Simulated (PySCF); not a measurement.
**Solver options tried on LiPb⁺**

Do solver options change the result for LiPb⁺, or only the number of cycles?

Program: PySCF 2.14.0. Level of theory: each script names its method and basis. These are calculated values, not measurements.

3 further runs of the same task are left out: 1 for a known fault of the program, 2 that didn't finish.

## (1) Where the work starts

LiPb⁺: 2 atoms, charge 1, spin multiplicity 1.

Bond lengths: Li1–Pb2 2.502 Å.

## (2) The base run

File input.py:

```python
from pyscf import gto, scf, mp

mol = gto.M(
    atom='Li 0 0 0; Pb 0 0 2.502',
    basis='x2c-svpall',
    charge=1,
    spin=0,
    verbose=4,
)
mf = scf.UHF(mol)
mf = mf.sfx2c1e()
mf.kernel()
mp.MP2(mf, frozen=34).kernel()
mf.dip_moment()
print('orbital energies (hartree):', [e[max(0, n-3):n+3].round(4) for e, n in zip(mf.mo_energy, mol.nelec)])
```

On the command line:

```bash
$ python input.py
```

Its log is not repeated here.

Base result: E(SCF) = -20890.165543 Eh, 11 cycles, E(MP2) − E(SCF) = -0.29728 Eh.

The bond length is a typed value, not an optimised one. The dipole of an ion depends on the origin.

## (3) Initial guess core

Run 1 changes initial guess: minao → core.

Edit input.py of step 2 so:

```diff
@@ -11,2 +11,3 @@
 mf = mf.sfx2c1e()
+mf.init_guess = 'core'
 mf.kernel()
```

On the command line:

```bash
$ python input.py
```

The log of the run:

```text
PySCF version 2.14.0

[INPUT] verbose = 4
[INPUT] num. atoms = 2
[INPUT] num. electrons = 84
[INPUT] charge = 1
[INPUT] spin (= nelec alpha-beta = 2S) = 0
[INPUT] symmetry False subgroup None
[INPUT] Mole.unit = angstrom
[INPUT] Symbol           X                Y                Z      unit          X                Y                Z       unit  Magmom
[INPUT]  1 Li     0.000000000000   0.000000000000   0.000000000000 AA    0.000000000000   0.000000000000   0.000000000000 Bohr   0.0
[INPUT]  2 Pb     0.000000000000   0.000000000000   2.502000000000 AA    0.000000000000   0.000000000000   4.728094763662 Bohr   0.0

nuclear repulsion = 52.0294140233094
number of shells = 6
number of NR pGTOs = 198
number of NR cGTOs = 71
basis = x2c-svpall
ecp = {}

******** <class 'pyscf.x2c.sfx2c1e.sfX2C1eUHF'> ********
method = sfX2C1eUHF
initial guess = core
damping factor = 0
level_shift factor = 0
DIIS = <class 'pyscf.scf.diis.CDIIS'>
diis_start_cycle = 1
diis_space = 8
diis_damp = 0
SCF conv_tol = 1e-09
SCF conv_tol_grad = None
SCF max_cycles = 50
direct_scf = True
direct_scf_tol = 1e-13
number electrons alpha = 42  beta = 42

******** <class 'pyscf.x2c.sfx2c1e.SpinFreeX2CHelper'> ********
approx = 1e
xuncontract = 1
Set gradient conv threshold to 3.16228e-05
init E= -20890.0077735202
[... the frontier-level lines of each cycle are left out ...]
cycle= 1 E= -20890.1209004327  delta_E= -0.113  |g|= 0.133  |ddm|= 0.95
cycle= 2 E= -20890.1599095669  delta_E= -0.039  |g|= 0.0656  |ddm|= 0.553
cycle= 3 E= -20890.164024329  delta_E= -0.00411  |g|= 0.0228  |ddm|= 0.137
cycle= 4 E= -20890.1653498179  delta_E= -0.00133  |g|= 0.00683  |ddm|= 0.0708
cycle= 5 E= -20890.1655347175  delta_E= -0.000185  |g|= 0.00142  |ddm|= 0.0338
cycle= 6 E= -20890.1655427867  delta_E= -8.07e-06  |g|= 0.000433  |ddm|= 0.0098
cycle= 7 E= -20890.1655431601  delta_E= -3.73e-07  |g|= 0.000127  |ddm|= 0.00241
cycle= 8 E= -20890.1655431984  delta_E= -3.83e-08  |g|= 5.53e-05  |ddm|= 0.000773
cycle= 9 E= -20890.165543213  delta_E= -1.46e-08  |g|= 2.55e-05  |ddm|= 0.000495
cycle= 10 E= -20890.1655432175  delta_E= -4.52e-09  |g|= 6.31e-06  |ddm|= 0.00039
cycle= 11 E= -20890.1655432177  delta_E= -1.89e-10  |g|= 1.32e-06  |ddm|= 9.1e-05
Extra cycle  E= -20890.1655432177  delta_E= -1.09e-11  |g|= 5.6e-07  |ddm|= 5.24e-06
converged SCF energy = -20890.1655432177  <S^2> = 7.4180662e-12  2S+1 = 1

******** <class 'pyscf.mp.ump2.UMP2'> ********
nocc = (np.int64(8), np.int64(8)), nmo = (37, 37)
frozen orbitals 34
E(UMP2) = -20890.4628191955  E_corr = -0.297275977809591
E(SCS-UMP2) = -20890.4338548823  E_corr = -0.268311664640778
E_corr(same-spin) = -0.102022510073921
E_corr(oppo-spin) = -0.19525346773567
Dipole moment(X, Y, Z, Debye): -0.00000,  0.00000,  3.66008
orbital energies (hartree): [array([-1.2674, -0.7736, -0.4249, -0.183 , -0.183 , -0.1299]), array([-1.2674, -0.7736, -0.4249, -0.183 , -0.183 , -0.1299])]
```

Run time: 4.4 s. Hardware: 1 thread, shared host.

Outcome: E(SCF) = -20890.165543 Eh (no change), 11 cycles, E(MP2) − E(SCF) = -0.29728 Eh.

## (4) DIIS space 2

Run 2 changes DIIS space: default → 2.

Edit input.py of step 2 so:

```diff
@@ -11,2 +11,3 @@
 mf = mf.sfx2c1e()
+mf.diis_space = 2
 mf.kernel()
```

On the command line:

```bash
$ python input.py
```

The log of the run:

```text
PySCF version 2.14.0

[INPUT] verbose = 4
[INPUT] num. atoms = 2
[INPUT] num. electrons = 84
[INPUT] charge = 1
[INPUT] spin (= nelec alpha-beta = 2S) = 0
[INPUT] symmetry False subgroup None
[INPUT] Mole.unit = angstrom
[INPUT] Symbol           X                Y                Z      unit          X                Y                Z       unit  Magmom
[INPUT]  1 Li     0.000000000000   0.000000000000   0.000000000000 AA    0.000000000000   0.000000000000   0.000000000000 Bohr   0.0
[INPUT]  2 Pb     0.000000000000   0.000000000000   2.502000000000 AA    0.000000000000   0.000000000000   4.728094763662 Bohr   0.0

nuclear repulsion = 52.0294140233094
number of shells = 6
number of NR pGTOs = 198
number of NR cGTOs = 71
basis = x2c-svpall
ecp = {}

******** <class 'pyscf.x2c.sfx2c1e.sfX2C1eUHF'> ********
method = sfX2C1eUHF
initial guess = minao
damping factor = 0
level_shift factor = 0
DIIS = <class 'pyscf.scf.diis.CDIIS'>
diis_start_cycle = 1
diis_space = 2
diis_damp = 0
SCF conv_tol = 1e-09
SCF conv_tol_grad = None
SCF max_cycles = 50
direct_scf = True
direct_scf_tol = 1e-13
number electrons alpha = 42  beta = 42

******** <class 'pyscf.x2c.sfx2c1e.SpinFreeX2CHelper'> ********
approx = 1e
xuncontract = 1
Set gradient conv threshold to 3.16228e-05
init E= -20890.0077735202
[... the frontier-level lines of each cycle are left out ...]
cycle= 1 E= -20890.1209004327  delta_E= -0.113  |g|= 0.133  |ddm|= 0.95
cycle= 2 E= -20890.1599095669  delta_E= -0.039  |g|= 0.0656  |ddm|= 0.553
cycle= 3 E= -20890.164024329  delta_E= -0.00411  |g|= 0.0228  |ddm|= 0.137
cycle= 4 E= -20890.1652168419  delta_E= -0.00119  |g|= 0.00922  |ddm|= 0.0575
cycle= 5 E= -20890.1655131289  delta_E= -0.000296  |g|= 0.003  |ddm|= 0.0401
cycle= 6 E= -20890.1655401334  delta_E= -2.7e-05  |g|= 0.00118  |ddm|= 0.0117
cycle= 7 E= -20890.1655421412  delta_E= -2.01e-06  |g|= 0.000513  |ddm|= 0.00339
cycle= 8 E= -20890.1655429195  delta_E= -7.78e-07  |g|= 0.000255  |ddm|= 0.00175
cycle= 9 E= -20890.1655431686  delta_E= -2.49e-07  |g|= 0.000108  |ddm|= 0.00132
cycle= 10 E= -20890.1655432083  delta_E= -3.97e-08  |g|= 5.21e-05  |ddm|= 0.00053
cycle= 11 E= -20890.1655432134  delta_E= -5.1e-09  |g|= 2.77e-05  |ddm|= 0.000174
cycle= 12 E= -20890.1655432157  delta_E= -2.39e-09  |g|= 1.75e-05  |ddm|= 0.000124
cycle= 13 E= -20890.165543217  delta_E= -1.22e-09  |g|= 1.05e-05  |ddm|= 0.000111
cycle= 14 E= -20890.1655432175  delta_E= -5.17e-10  |g|= 6.27e-06  |ddm|= 7.87e-05
Extra cycle  E= -20890.1655432176  delta_E= -1.02e-10  |g|= 4.16e-06  |ddm|= 3.13e-05
converged SCF energy = -20890.1655432176  <S^2> = 2.0581723e-09  2S+1 = 1

******** <class 'pyscf.mp.ump2.UMP2'> ********
nocc = (np.int64(8), np.int64(8)), nmo = (37, 37)
frozen orbitals 34
E(UMP2) = -20890.4628192242  E_corr = -0.297276006650132
E(SCS-UMP2) = -20890.4338549109  E_corr = -0.268311693359885
E_corr(same-spin) = -0.102022516869546
E_corr(oppo-spin) = -0.195253489780586
Dipole moment(X, Y, Z, Debye): -0.00000,  0.00000,  3.66009
orbital energies (hartree): [array([-1.2674, -0.7736, -0.4249, -0.183 , -0.183 , -0.1299]), array([-1.2674, -0.7736, -0.4249, -0.183 , -0.183 , -0.1299])]
```

Wall time 4.4 s (1 thread, shared host).

Result: E(SCF) = -20890.165543 Eh (no change), 14 cycles, E(MP2) − E(SCF) = -0.29728 Eh.

## (5) Smearing width 0.05 hartree

Run 3 changes smearing width: none → 0.05 hartree; step after the SCF: mp2 → none.

Edit input.py of step 2 so:

```diff
@@ -1,2 +1,2 @@
-from pyscf import gto, scf, mp
+from pyscf import gto, scf
 
@@ -11,4 +11,4 @@
 mf = mf.sfx2c1e()
+mf = scf.addons.smearing_(mf, sigma=0.05, method='fermi')
 mf.kernel()
-mp.MP2(mf, frozen=34).kernel()
 mf.dip_moment()
```

On the command line:

```bash
$ python input.py
```

The log of the run:

```text
PySCF version 2.14.0

[INPUT] verbose = 4
[INPUT] num. atoms = 2
[INPUT] num. electrons = 84
[INPUT] charge = 1
[INPUT] spin (= nelec alpha-beta = 2S) = 0
[INPUT] symmetry False subgroup None
[INPUT] Mole.unit = angstrom
[INPUT] Symbol           X                Y                Z      unit          X                Y                Z       unit  Magmom
[INPUT]  1 Li     0.000000000000   0.000000000000   0.000000000000 AA    0.000000000000   0.000000000000   0.000000000000 Bohr   0.0
[INPUT]  2 Pb     0.000000000000   0.000000000000   2.502000000000 AA    0.000000000000   0.000000000000   4.728094763662 Bohr   0.0

nuclear repulsion = 52.0294140233094
number of shells = 6
number of NR pGTOs = 198
number of NR cGTOs = 71
basis = x2c-svpall
ecp = {}

******** <class 'pyscf.scf.smearing.SmearingsfX2C1eUHF'> ********
method = SmearingsfX2C1eUHF
initial guess = minao
damping factor = 0
level_shift factor = 0
DIIS = <class 'pyscf.scf.diis.CDIIS'>
diis_start_cycle = 1
diis_space = 8
diis_damp = 0
SCF conv_tol = 1e-09
SCF conv_tol_grad = None
SCF max_cycles = 50
direct_scf = True
direct_scf_tol = 1e-13
number electrons alpha = 42  beta = 42

******** <class 'pyscf.x2c.sfx2c1e.SpinFreeX2CHelper'> ********
approx = 1e
xuncontract = 1
Set gradient conv threshold to 3.16228e-05
init E= -20890.0077735202
    sigma = 0.05  Optimized mu = -0.148058970954  entropy = 4.23956378117
    Total E(T) = -20889.9577351264  Free energy = -20890.1697133155  E0 = -20890.0637242209
cycle= 1 E= -20889.9577351264  delta_E= 0.05  |g|= 0.157  |ddm|= 0.56
    sigma = 0.05  Optimized mu = -0.343300937889  entropy = 3.83420563866
    Total E(T) = -20889.9975727546  Free energy = -20890.1892830365  E0 = -20890.0934278956
cycle= 2 E= -20889.9975727546  delta_E= -0.0398  |g|= 0.0986  |ddm|= 0.386
    sigma = 0.05  Optimized mu = -0.323977497433  entropy = 3.76590312056
    Total E(T) = -20890.0052378637  Free energy = -20890.1935330198  E0 = -20890.0993854417
cycle= 3 E= -20890.0052378637  delta_E= -0.00767  |g|= 0.0228  |ddm|= 0.108
    sigma = 0.05  Optimized mu = -0.320232149126  entropy = 3.51558560249
    Total E(T) = -20890.0209015157  Free energy = -20890.1966807958  E0 = -20890.1087911557
cycle= 4 E= -20890.0209015157  delta_E= -0.0157  |g|= 0.0151  |ddm|= 0.0929
    sigma = 0.05  Optimized mu = -0.321743412111  entropy = 3.2801324379
    Total E(T) = -20890.034469889  Free energy = -20890.1984765109  E0 = -20890.1164731999
cycle= 5 E= -20890.034469889  delta_E= -0.0136  |g|= 0.00995  |ddm|= 0.0687
    sigma = 0.05  Optimized mu = -0.324569910413  entropy = 2.81752871576
    Total E(T) = -20890.0592171637  Free energy = -20890.2000935994  E0 = -20890.1296553815
cycle= 6 E= -20890.0592171637  delta_E= -0.0247  |g|= 0.00542  |ddm|= 0.113
    sigma = 0.05  Optimized mu = -0.325212056436  entropy = 2.66661797792
    Total E(T) = -20890.0668227115  Free energy = -20890.2001536104  E0 = -20890.1334881609
cycle= 7 E= -20890.0668227115  delta_E= -0.00761  |g|= 0.000957  |ddm|= 0.0347
    sigma = 0.05  Optimized mu = -0.324670059043  entropy = 2.71725062701
    Total E(T) = -20890.0643011376  Free energy = -20890.2001636689  E0 = -20890.1322324033
cycle= 8 E= -20890.0643011376  delta_E= 0.00252  |g|= 0.000434  |ddm|= 0.0108
    sigma = 0.05  Optimized mu = -0.324720085583  entropy = 2.70998839704
    Total E(T) = -20890.0646670345  Free energy = -20890.2001664543  E0 = -20890.1324167444
cycle= 9 E= -20890.0646670345  delta_E= -0.000366  |g|= 0.000408  |ddm|= 0.00296
    sigma = 0.05  Optimized mu = -0.324816500203  entropy = 2.70286873723
    Total E(T) = -20890.065016346  Free energy = -20890.2001597829  E0 = -20890.1325880644
cycle= 10 E= -20890.065016346  delta_E= -0.000349  |g|= 0.000278  |ddm|= 0.00805
    sigma = 0.05  Optimized mu = -0.324770994195  entropy = 2.7094256389
    Total E(T) = -20890.0646849461  Free energy = -20890.200156228  E0 = -20890.132420587
[... 21 lines of further cycles left out ...]
cycle= 18 E= -20890.06478821  delta_E= 3.02e-08  |g|= 3.08e-08  |ddm|= 4.8e-07
    sigma = 0.05  Optimized mu = -0.324786107367  entropy = 2.70736042935
    Total E(T) = -20890.0647882086  Free energy = -20890.2001562301  E0 = -20890.1324722194
cycle= 19 E= -20890.0647882086  delta_E= 1.33e-09  |g|= 2.4e-08  |ddm|= 3.13e-07
    sigma = 0.05  Optimized mu = -0.324786106716  entropy = 2.70736073659
    Total E(T) = -20890.0647881933  Free energy = -20890.2001562301  E0 = -20890.1324722117
cycle= 20 E= -20890.0647881933  delta_E= 1.54e-08  |g|= 3.8e-08  |ddm|= 8.05e-07
    sigma = 0.05  Optimized mu = -0.324786108675  entropy = 2.70736034913
    Total E(T) = -20890.0647882126  Free energy = -20890.2001562301  E0 = -20890.1324722214
cycle= 21 E= -20890.0647882126  delta_E= -1.94e-08  |g|= 1.97e-08  |ddm|= 1.08e-06
    sigma = 0.05  Optimized mu = -0.324786104906  entropy = 2.70736099132
    Total E(T) = -20890.0647881805  Free energy = -20890.2001562301  E0 = -20890.1324722053
cycle= 22 E= -20890.0647881805  delta_E= 3.21e-08  |g|= 3.83e-08  |ddm|= 1.12e-06
    sigma = 0.05  Optimized mu = -0.324786105109  entropy = 2.70736092419
    Total E(T) = -20890.0647881839  Free energy = -20890.2001562301  E0 = -20890.132472207
cycle= 23 E= -20890.0647881839  delta_E= -3.34e-09  |g|= 3.92e-08  |ddm|= 1.06e-07
    sigma = 0.05  Optimized mu = -0.324786109007  entropy = 2.7073601756
    Total E(T) = -20890.0647882213  Free energy = -20890.2001562301  E0 = -20890.1324722257
cycle= 24 E= -20890.0647882213  delta_E= -3.74e-08  |g|= 2.37e-08  |ddm|= 9.24e-07
    sigma = 0.05  Optimized mu = -0.324786106652  entropy = 2.70736053456
    Total E(T) = -20890.0647882034  Free energy = -20890.2001562301  E0 = -20890.1324722167
cycle= 25 E= -20890.0647882034  delta_E= 1.79e-08  |g|= 3.28e-08  |ddm|= 6.01e-07
    sigma = 0.05  Optimized mu = -0.324786106202  entropy = 2.70736058966
    Total E(T) = -20890.0647882006  Free energy = -20890.2001562301  E0 = -20890.1324722153
cycle= 26 E= -20890.0647882006  delta_E= 2.77e-09  |g|= 3.28e-08  |ddm|= 2.64e-08
    sigma = 0.05  Optimized mu = -0.324786106083  entropy = 2.70736060304
    Total E(T) = -20890.0647881999  Free energy = -20890.2001562301  E0 = -20890.132472215
cycle= 27 E= -20890.0647881999  delta_E= 6.62e-10  |g|= 3.38e-08  |ddm|= 4.49e-08
    sigma = 0.05  Optimized mu = -0.32478610609  entropy = 2.70736060563
    Total E(T) = -20890.0647881998  Free energy = -20890.2001562301  E0 = -20890.132472215
Extra cycle  E= -20890.0647881998  delta_E= 1.02e-10  |g|= 3.91e-08  |ddm|= 2.39e-07
converged SCF energy = -20890.0647881998  <S^2> = -1.4210855e-14  2S+1 = 1
Dipole moment(X, Y, Z, Debye): -0.00000,  0.00000,  4.56768
orbital energies (hartree): [array([-1.2929, -0.7874, -0.3865, -0.2125, -0.2125, -0.135 ]), array([-1.2929, -0.7874, -0.3864, -0.2125, -0.2125, -0.135 ])]
```

Wall time 4.6 s (1 thread, shared host).

Outcome: E(SCF) = -20890.064788 Eh (+2.7417 eV from the base).

The energy is that at the smeared occupations, without the entropy term.

## (6) Comparison

```tsv
run	E(SCF) (hartree)	from base (eV)	cycles	gap (eV)	after the SCF
base	-20890.165543	0	11	6.58	MP2 correlation -8.089 eV, core frozen
initial guess core	-20890.165543	0.0000	11	6.58	MP2 correlation -8.089 eV, core frozen
DIIS space 2	-20890.165543	0.0000	14	6.58	MP2 correlation -8.089 eV, core frozen
smearing width 0.05 hartree	-20890.064788	+2.7417	27	n/a	n/a
```

Wall time on 1 thread, shared host, start-up included: base 4.3 s; initial guess core 4.4 s; DIIS space 2 4.4 s; smearing width 0.05 hartree 4.6 s.

Distance from each run's final energy (log10 hartree) by cycle:

```tsv
run	cycle 1	cycle 2	cycle 3	cycle 5	cycle 8	cycle 12
base	-1.4	-2.2	-2.8	-5.1	-7.7	done
initial guess core	-1.4	-2.2	-2.8	-5.1	-7.7	done
DIIS space 2	-1.4	-2.2	-2.8	-4.5	-6.5	-8.7
smearing width 0.05 hartree	-1.0	-1.2	-1.2	-1.5	-3.3	-4.5
```

The SCF energy stays the same, to the digits that matter, with initial guess core or DIIS space 2. PySCF falls back to minao for a guess that it doesn't know or can't read, so that run repeats the base. The base needs 11 cycles and the run with DIIS space 2 needs 14.
